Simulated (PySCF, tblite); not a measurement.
# C₁₂H₄₈Si₃₄: electronic excitations, NMR shifts

Wanted: electronic excitations, NMR shifts for C₁₂H₄₈Si₃₄.

Programs: tblite 0.8.0 and PySCF 2.14.0, with routines of our own; each step states its level. All values are computed. Atoms count from 0.

## (1) The system as given

94 atoms, charge 0, multiplicity 1; geometry from: force field, distance geometry or constructed start.

## (2) Optimising the geometry with GFN2-xTB

What the job is given:

```
{"job": {"kind": "relax", "xc": "GFN2-xTB", "basis": "xTB"}, "charge": 0, "multiplicity": 1}
Si    -3.498200    -1.099600    -0.427300
Si    -0.790800    -3.810700    -0.432600
Si    -0.782400    -1.100100    -3.140200
Si    -0.788300    -1.093400     2.283600
Si    -2.146300    -2.456700     0.935400
Si    -0.790900     1.617200    -0.428300
Si    -2.145200     0.261700    -1.786800
Si    -3.499700     1.620400     2.291300
Si    -2.142600     2.973400     0.931600
Si    -2.148100     0.259200     3.649100
Si    -4.862900     0.258800     0.929900
Si     1.925400    -1.099800    -0.425700
Si     1.924500    -3.812600    -3.136200
Si     4.645600    -1.098400    -3.143900
Si     3.283500    -2.450400    -4.498800
Si     0.568300    -2.454900    -1.777200
Si     1.928300    -1.095900    -5.855800
Si     4.642300    -1.101200     2.288800
Si     3.285100    -2.453700     0.934500
Si     6.004000     0.260900    -4.496300
Si     1.925600     4.337000    -0.424200
Si     4.642500     1.619200    -0.425900
Si     1.931300     1.622300    -3.134600
Si     3.281500     2.971200    -4.500500
Si     3.286200     0.262600    -1.782600
Si     0.564100     0.259100    -4.496500
Si     0.570900     2.977800    -1.784200
Si     4.642800     1.618300    -5.855500
Si     3.286300     0.260400    -7.216500
Si     6.002300     0.260400     0.935400
Si     1.931500     1.618300     2.288700
Si     3.283800     2.976800     0.932200
Si     3.284700     0.260100     3.645600
Si     0.572300     0.258700     0.935700
H     -4.333300    -1.927300    -1.260400
H     -1.618500    -4.642400    -1.260000
H      0.043000    -4.644500     0.401600
H     -1.618100    -1.926600    -3.975200
H      0.044900    -1.933000     3.121100
H     -2.981500     1.094800    -2.613700
H     -2.976800     3.804600     0.104400
H     -1.308100     3.801300     1.767100
H     -2.971800    -0.570400     4.475300
H     -1.311400     1.090900     4.477100
H     -5.695900    -0.569700     1.765800
H     -5.694100     1.093000     0.097200
H      2.761700    -4.644500    -2.310400
H      1.096200    -4.642000    -3.970300
H      5.476400    -1.928700    -2.309600
H      4.118900    -3.286200    -5.328400
H      1.095600    -1.936400    -6.685000
H      5.481400    -1.927800     3.120900
H      4.116600    -3.287300     0.100700
H      2.450900    -3.288500     1.760400
H      6.833200    -0.572300    -5.328900
H      6.832000     1.094400    -3.667000
H      2.765900     5.158900    -1.259000
H      1.099200     5.172200     0.405000
H      5.474900     2.448400    -1.253100
H      4.116100     3.808900    -3.668600
H      2.450500     3.807800    -5.328900
H     -0.257300     1.091100    -5.332300
H     -0.259500     3.807600    -2.614100
H      5.474600     2.452600    -6.687000
H      4.122700    -0.568100    -8.043900
H      2.449400     1.093200    -8.044600
H      6.834900    -0.568300     0.099400
H      6.835000     1.089700     1.769300
H      1.092500     2.443800     3.116200
H      4.114300     3.803500     1.769300
H      2.453300    -0.575400     4.482200
H      4.115200     1.087700     4.481500
C     -4.580800     2.696100     3.373600
C     -4.620300     2.493500     4.754100
C     -5.423800     3.296800     5.556500
C     -6.191100     4.311500     4.984500
C     -6.162800     4.521500     3.603100
C     -5.352500     3.716400     2.799900
H     -4.025900     1.698700     5.195500
H     -5.459700     3.129900     6.632500
H     -6.824800     4.937100     5.610000
H     -6.760700     5.306000     3.159600
H     -5.323000     3.876000     1.730200
C     -3.228900    -3.536100     2.011000
C     -4.551700    -3.804000     1.632200
C     -5.354000    -4.611400     2.440800
C     -4.839400    -5.152700     3.627700
C     -3.527400    -4.874100     4.007000
C     -2.714500    -4.065200     3.201400
H     -4.938700    -3.397000     0.709700
H     -6.368000    -4.825300     2.146800
H     -5.462900    -5.778400     4.249600
H     -3.132500    -5.285500     4.926800
H     -1.691200    -3.859700     3.495100
```

On the command line:

```console
$ OMP_NUM_THREADS=8 python large_run.py task.json out
```

The driver reads the jobs from task.json and runs them one after another.

Standard output:

```text
step      E/eV     max force
  0   -2948.24873    1.155
  1   -2948.69614    0.568
  2   -2948.84723    0.319
  3   -2948.86899    0.169
  4   -2948.90756    0.316
  5   -2948.93919    0.268
  6   -2948.95990    0.229
  7   -2948.98704    0.248
  8   -2949.02158    0.321
  9   -2949.05205    0.293
 10   -2949.07053    0.224
 11   -2949.08201    0.173
 12   -2949.09047    0.126
 13   -2949.09677    0.093
 14   -2949.10116    0.084
 15   -2949.10506    0.102
 16   -2949.10994    0.106
 17   -2949.11566    0.123
 18   -2949.12037    0.098
 19   -2949.12334    0.070
 20   -2949.12557    0.065
 21   -2949.12801    0.071
 22   -2949.13111    0.077
 23   -2949.13436    0.082
 24   -2949.13709    0.065
 25   -2949.13923    0.052
 26   -2949.14107    0.067
 27   -2949.14275    0.064
 28   -2949.14436    0.062
 29   -2949.14586    0.061
 30   -2949.14719    0.059
 31   -2949.14839    0.060
 32   -2949.14946    0.048
 33   -2949.15046    0.046
 34   -2949.15136    0.036
 35   -2949.15210    0.035
 36   -2949.15269    0.036
 37   -2949.15323    0.040
 38   -2949.15385    0.036
 39   -2949.15456    0.045
 40   -2949.15526    0.039
 41   -2949.15588    0.046
 42   -2949.15646    0.038
 43   -2949.15703    0.034
 44   -2949.15758    0.035
 45   -2949.15802    0.037
 46   -2949.15836    0.028
 47   -2949.15865    0.024
 48   -2949.15894    0.024
 49   -2949.15923    0.026
 50   -2949.15949    0.025
 51   -2949.15972    0.025
 52   -2949.15992    0.022
 53   -2949.16008    0.014
```

The steps of the relaxation:

```csv
step,energy from step 0 (eV),largest force (eV/Å)
0,0.0000,1.1556
1,-0.4474,0.5687
2,-0.5985,0.3187
3,-0.6203,0.1692
4,-0.6588,0.3159
5,-0.6905,0.2683
6,-0.7112,0.2292
7,-0.7383,0.2473
8,-0.7729,0.3205
11,-0.8333,0.1731
15,-0.8563,0.1013
19,-0.8746,0.0702
22,-0.8824,0.0766
26,-0.8923,0.0678
30,-0.8985,0.0591
34,-0.9026,0.0357
37,-0.9045,0.0400
41,-0.9072,0.0454
45,-0.9093,0.0373
49,-0.9105,0.0255
50,-0.9108,0.0247
51,-0.9110,0.0248
52,-0.9112,0.0229
53,-0.9114,0.0146
```

Distances of close pairs at the start and the end, largest changes first:

```csv
bond,before (Å),after (Å),change (Å)
Si22–Si24,2.348,2.409,+0.061
Si11–Si24,2.356,2.409,+0.053
Si11–Si33,2.352,2.404,+0.052
Si11–Si15,2.346,2.397,+0.051
Si26–H62,1.438,1.482,+0.044
Si21–H58,1.437,1.481,+0.044
Si30–H68,1.439,1.481,+0.043
Si25–H61,1.437,1.480,+0.043
```

The final coordinates are the input of the step that follows.

## (3) Electronic excitations: TDDFT PBE/6-31G*

What the job is given:

```
{"job": {"kind": "uv", "basis": "6-31G*", "grid": 1, "kgrid": 0, "vcut": null, "nstates": 6, "ntriplets": 2, "tda": false, "delta": ["ip_vertical"], "pop": true, "xc": "PBE"}, "charge": 0, "multiplicity": 1}
Si    -3.613512    -1.043551    -0.359026
Si    -0.831410    -3.843553    -0.422618
Si    -0.761793    -1.055373    -3.132114
Si    -0.873779    -1.046900     2.273258
Si    -2.182938    -2.449671     0.894016
Si    -0.833687     1.660977    -0.439755
Si    -2.174268     0.199236    -1.744674
Si    -3.563444     1.564307     2.386439
Si    -2.206827     2.898249     0.999738
Si    -2.191149     0.208848     3.716223
Si    -4.973321     0.264090     1.023844
Si     1.915718    -1.139443    -0.461636
Si     1.965995    -3.820173    -3.203833
Si     4.669349    -1.045229    -3.264422
Si     3.299565    -2.460662    -4.548847
Si     0.543099    -2.555414    -1.824580
Si     2.042432    -1.078847    -5.980806
Si     4.677705    -1.081983     2.326312
Si     3.307511    -2.365686     0.949433
Si     6.069395     0.277959    -4.575875
Si     1.943311     4.355479    -0.426202
Si     4.644786     1.569678    -0.371711
Si     1.930454     1.655926    -3.218843
Si     3.356458     2.921261    -4.594263
Si     3.319039     0.263076    -1.827457
Si     0.634773     0.175297    -4.559233
Si     0.619429     2.979232    -1.759726
Si     4.734511     1.609022    -5.954252
Si     3.388958     0.281802    -7.331543
Si     6.019591     0.250365     0.963202
Si     1.993633     1.568580     2.275706
Si     3.265565     2.982032     0.899260
Si     3.312405     0.251241     3.665132
Si     0.553520     0.265325     0.934749
H     -4.444643    -1.889007    -1.245286
H     -1.629636    -4.803560    -1.204043
H      0.008441    -4.710783     0.421017
H     -1.608016    -1.914896    -3.991398
H      0.063911    -1.907665     3.033935
H     -3.006254     1.050808    -2.622538
H     -3.017131     3.845158     0.216655
H     -1.346099     3.782861     1.803151
H     -2.969078    -0.640205     4.632487
H     -1.344557     1.009173     4.614752
H     -5.895122    -0.558400     1.823848
H     -5.881531     1.111276     0.234019
H      2.803078    -4.699438    -2.371056
H      1.193963    -4.770193    -4.022290
H      5.480516    -1.896281    -2.365386
H      4.171907    -3.293259    -5.407470
H      1.212331    -1.945374    -6.844139
H      5.531502    -1.929597     3.185560
H      4.089079    -3.283799     0.107667
H      2.447320    -3.265905     1.732614
H      7.042539    -0.505089    -5.352176
H      6.924664     1.109975    -3.715977
H      2.755907     5.271720    -1.239532
H      1.116354     5.258420     0.388643
H      5.455777     2.421327    -1.271115
H      4.176701     3.781668    -3.724639
H      2.594348     3.890988    -5.395445
H     -0.215774     1.018589    -5.428267
H     -0.240410     3.812455    -2.632314
H      5.601982     2.457159    -6.799615
H      4.203246    -0.507448    -8.269621
H      2.578881     1.112488    -8.235770
H      6.892318    -0.573170     0.114529
H      6.961777     1.050959     1.760007
H      1.079208     2.418249     3.073643
H      4.128399     3.816251     1.764540
H      2.447782    -0.570727     4.524923
H      4.096569     1.048710     4.620194
C     -4.645912     2.691981     3.463212
C     -4.714901     2.547064     4.845164
C     -5.507677     3.377886     5.616097
C     -6.251803     4.378292     5.014101
C     -6.196530     4.538772     3.638957
C     -5.402932     3.703027     2.876510
H     -4.134988     1.769886     5.325850
H     -5.545535     3.246297     6.688430
H     -6.871009     5.030205     5.613252
H     -6.774512     5.318320     3.162849
H     -5.365138     3.836147     1.803173
C     -3.270584    -3.523941     2.018126
C     -4.585299    -3.831574     1.683028
C     -5.365222    -4.634740     2.493833
C     -4.840751    -5.152458     3.666397
C     -3.532640    -4.860745     4.016388
C     -2.761347    -4.056668     3.198241
H     -5.002823    -3.432124     0.768797
H     -6.384123    -4.859403     2.211439
H     -5.446652    -5.781776     4.302246
H     -3.114984    -5.263242     4.928551
H     -1.740185    -3.835197     3.479302
```

Method: TDDFT PBE/6-31G*, vertical, gas phase, core orbitals frozen in the response.

Standard output:

```text
start: PBE on a coarse grid of 90996 points
cycle   1  E = -10323.7958894090  dE =  4.379e+00  |g| = 8.026e-01  |ddm| = 1.021e+01
cycle   2  E = -10323.4808613065  dE =  3.150e-01  |g| = 1.300e+00  |ddm| = 3.807e+00
cycle   3  E = -10323.9599980314  dE = -4.791e-01  |g| = 3.076e-01  |ddm| = 3.324e+00
cycle   4  E = -10323.9787374415  dE = -1.874e-02  |g| = 2.088e-01  |ddm| = 1.105e+00
cycle   5  E = -10323.9938246969  dE = -1.509e-02  |g| = 4.966e-02  |ddm| = 5.319e-01
cycle   6  E = -10323.9944918867  dE = -6.672e-04  |g| = 2.658e-02  |ddm| = 1.653e-01
cycle   7  E = -10323.9947355330  dE = -2.436e-04  |g| = 8.241e-03  |ddm| = 7.176e-02
final grid: 357655 points
cycle   8  E = -10323.1114982065  dE = -3.156e-04  |g| = 2.347e-02  |ddm| = 2.386e-01
cycle   9  E = -10323.1107431245  dE =  7.551e-04  |g| = 5.095e-02  |ddm| = 1.517e-01
cycle  10  E = -10323.1116529887  dE = -9.099e-04  |g| = 9.993e-03  |ddm| = 1.192e-01
cycle  11  E = -10323.1116909700  dE = -3.798e-05  |g| = 1.418e-03  |ddm| = 2.416e-02
cycle  12  E = -10323.1116954304  dE = -4.460e-06  |g| = 7.102e-04  |ddm| = 4.216e-03
cycle  13  E = -10323.1116910601  dE =  4.370e-06  |g| = 2.265e-04  |ddm| = 1.699e-03
cycle  14  E = -10323.1116957213  dE = -4.661e-06  |g| = 1.120e-04  |ddm| = 5.564e-04
cycle  15  E = -10323.1116956218  dE =  9.947e-08  |g| = 2.894e-05  |ddm| = 2.277e-04
converged SCF energy = -10323.1116956218
Vertical ionisation energy (delta-SCF) = 6.9066 eV   <S^2> = 0.751

Static polarisability (au): isotropic 1129.287, principal 953.813 988.612 1445.436

Singlet excitations
state   eV       nm        f      main configurations
  1   3.3538    369.7   0.00026   H->L 0.99
  2   3.3997    364.7   0.00121   H-1->L 0.99
  3   3.4777    356.5   0.00579   H-2->L 0.96
  4   3.5136    352.9   0.00401   H-3->L 0.97
  5   3.6283    341.7   0.02745   H-4->L 0.82, H->L+1 0.16
  6   3.6433    340.3   0.02445   H->L+1 0.82, H-4->L 0.15

Triplet excitations (Tamm-Dancoff, eV): 3.2655 3.3052
```

It took 2.4 min on 8 threads of Arm Neoverse V2, shared host; peak memory 5.9 GiB.

Frontier orbitals and where they lie:

```csv
orbital,eV,atoms
HOMO−4,-6.01,"C75 13 %, C72 13 %, Si10 9 %"
HOMO−3,-5.90,"Si5 7 %, Si15 7 %, Si11 7 %"
HOMO−2,-5.85,"C86 6 %, Si1 6 %, C83 6 %"
HOMO−1,-5.77,"Si11 9 %, Si24 9 %, Si3 7 %"
HOMO,-5.72,"Si33 8 %, Si11 8 %, Si12 7 %"
LUMO,-2.41,"Si2 8 %, Si25 7 %, Si6 6 %"
LUMO+1,-2.11,"Si26 6 %, Si5 6 %, Si22 6 %"
LUMO+2,-2.01,"Si11 7 %, Si22 7 %, Si5 6 %"
LUMO+3,-1.89,"Si33 7 %, Si24 5 %, Si31 5 %"
```

With each of the 6 states as a Gaussian band of 0.4 eV half-width at 1/e, the curve within the window shown has maxima at 343 nm (ε 2,500) L/(mol cm). Beyond the last state computed it falls off for lack of states. The curve at chosen wavelengths:

```json
{"nm": "314", "ε (L/mol/cm)": "1282"}
{"nm": "319", "ε (L/mol/cm)": "1606"}
{"nm": "325", "ε (L/mol/cm)": "1968"}
{"nm": "330", "ε (L/mol/cm)": "2215"}
{"nm": "336", "ε (L/mol/cm)": "2417"}
{"nm": "341", "ε (L/mol/cm)": "2493"}
{"nm": "346", "ε (L/mol/cm)": "2485"}
{"nm": "352", "ε (L/mol/cm)": "2376"}
{"nm": "357", "ε (L/mol/cm)": "2219"}
{"nm": "363", "ε (L/mol/cm)": "1976"}
{"nm": "368", "ε (L/mol/cm)": "1749"}
{"nm": "373", "ε (L/mol/cm)": "1517"}
{"nm": "379", "ε (L/mol/cm)": "1247"}
{"nm": "384", "ε (L/mol/cm)": "1039"}
{"nm": "390", "ε (L/mol/cm)": "818"}
{"nm": "395", "ε (L/mol/cm)": "660"}
{"nm": "400", "ε (L/mol/cm)": "526"}
{"nm": "406", "ε (L/mol/cm)": "395"}
{"nm": "411", "ε (L/mol/cm)": "307"}
{"nm": "417", "ε (L/mol/cm)": "225"}
{"nm": "422", "ε (L/mol/cm)": "172"}
{"nm": "427", "ε (L/mol/cm)": "130"}
{"nm": "433", "ε (L/mol/cm)": "93"}
{"nm": "438", "ε (L/mol/cm)": "69"}
{"nm": "444", "ε (L/mol/cm)": "49"}
{"nm": "449", "ε (L/mol/cm)": "36"}
```

Leading natural transition orbitals of singlet state 5: the hole lies on C72, C75 about 12 % each; Si10 7 %; the particle on Si2, Si6, Si25 about 6 % each.

Leading natural transition orbitals of singlet state 1: the hole lies on Si11, Si33 about 7 % each; the particle on Si2, Si6, Si25 about 6 % each.

Further results of this job:

```csv
property,computed
dipole moment (D),3.21
polarisability (Å³),167.34
HOMO–LUMO gap (eV),3.32
−ε(HOMO) (eV),5.72
```

The fields below are evaluated on a grid from the run's orbitals.

Frontier orbitals at PBE/6-31G*, with the share of their density that lies nearest to each atom:

```csv
orbital,energy (eV),lies on
HOMO,-5.72,"Si11, Si33 about 7 % each"
LUMO,-2.41,"Si2, Si6, Si25 about 6 % each"
```

ELF in a plane through or near 13 of the atoms.

Ten even steps from '0' (0.00) to '9' (1.00):
```
0000000000000000000000000000
0000000000000000000000000000
0000000000300100000000000000
0000000003942730000000128600
0000005810643400210013669900
0000009980188203740152425100
0004115852331535413355043000
0014445364664829175656310000
0001773144333344362152100000
0001782017500462016610000000
0012221211000000001200000000
0000004730034001530010000000
0000023322312414341000000000
0000499266822968154530000000
0000599474276526347275100000
0000021026610696015755100000
0000000004400585000452000000
0000000000000010000000000000
0000000000000000000000000000
0000000000000000000000000000
```
The map spans 23.0 Å across and 16.8 Å up, centred on the molecule. Atoms in the plane (x, y in Å): Si5 (0.4, 1.5), Si7 (4.3, 1.4), Si8 (2.4, 2.8), Si12 (-3.6, -3.9), Si14 (-5.5, -2.6), Si15 (-1.6, -2.7), H49 (-6.7, -3.4), H59 (-5.6, 3.8), C72 (5.8, 2.6), C75 (8.0, 4.2), H80 (8.9, 4.9), C84 (4.6, -4.1), C85 (5.7, -4.9).

log10 of the density (e/Å³) in the same plane.

Ten even steps from ' ' (-4.0) to '@' (1.7):
```
                                                        
                                                        
                  ::::::::::..              ....::..    
            ......--========--......    ..--======--..  
          ..--==----++++++==--------::::--==****##==::  
      ..::--++**++--==****++--++**++====++++**##**==..  
    ::--====++**++==++****++++++%%**++++##**++++==::    
    --==++++++++++**********************##**++==--..    
    ::==****++==++****++++**@@**++++####++++==::..      
  ..--==++**++==++++++====++++++====++++==--::          
    --==++++++++==========================--..          
    ::----==++++++====++++====++++++==----::..          
      ..::==**%%**++++**##++==++##**====--::            
      ..--++**##********##************++==--..          
        --++**++**@@##++++**##**++++####**++--..        
        ..::----==**++====++**++--==++**%%**==::        
            ....--====--::==++==::::--++**++==::        
                ..::::..  ::::::    ..------::..        
                                        ....            
                                                        
```
The map spans 23.0 Å across and 16.8 Å up, centred on the molecule. Atoms in the plane (x, y in Å): Si5 (0.4, 1.5), Si7 (4.3, 1.4), Si8 (2.4, 2.8), Si12 (-3.6, -3.9), Si14 (-5.5, -2.6), Si15 (-1.6, -2.7), H49 (-6.7, -3.4), H59 (-5.6, 3.8), C72 (5.8, 2.6), C75 (8.0, 4.2), H80 (8.9, 4.9), C84 (4.6, -4.1), C85 (5.7, -4.9).

On the surface of density 0.002 e/bohr³ the electrostatic potential runs from -0.49 V near C85 to 0.84 V near H91.

[end of part 1 of 2]
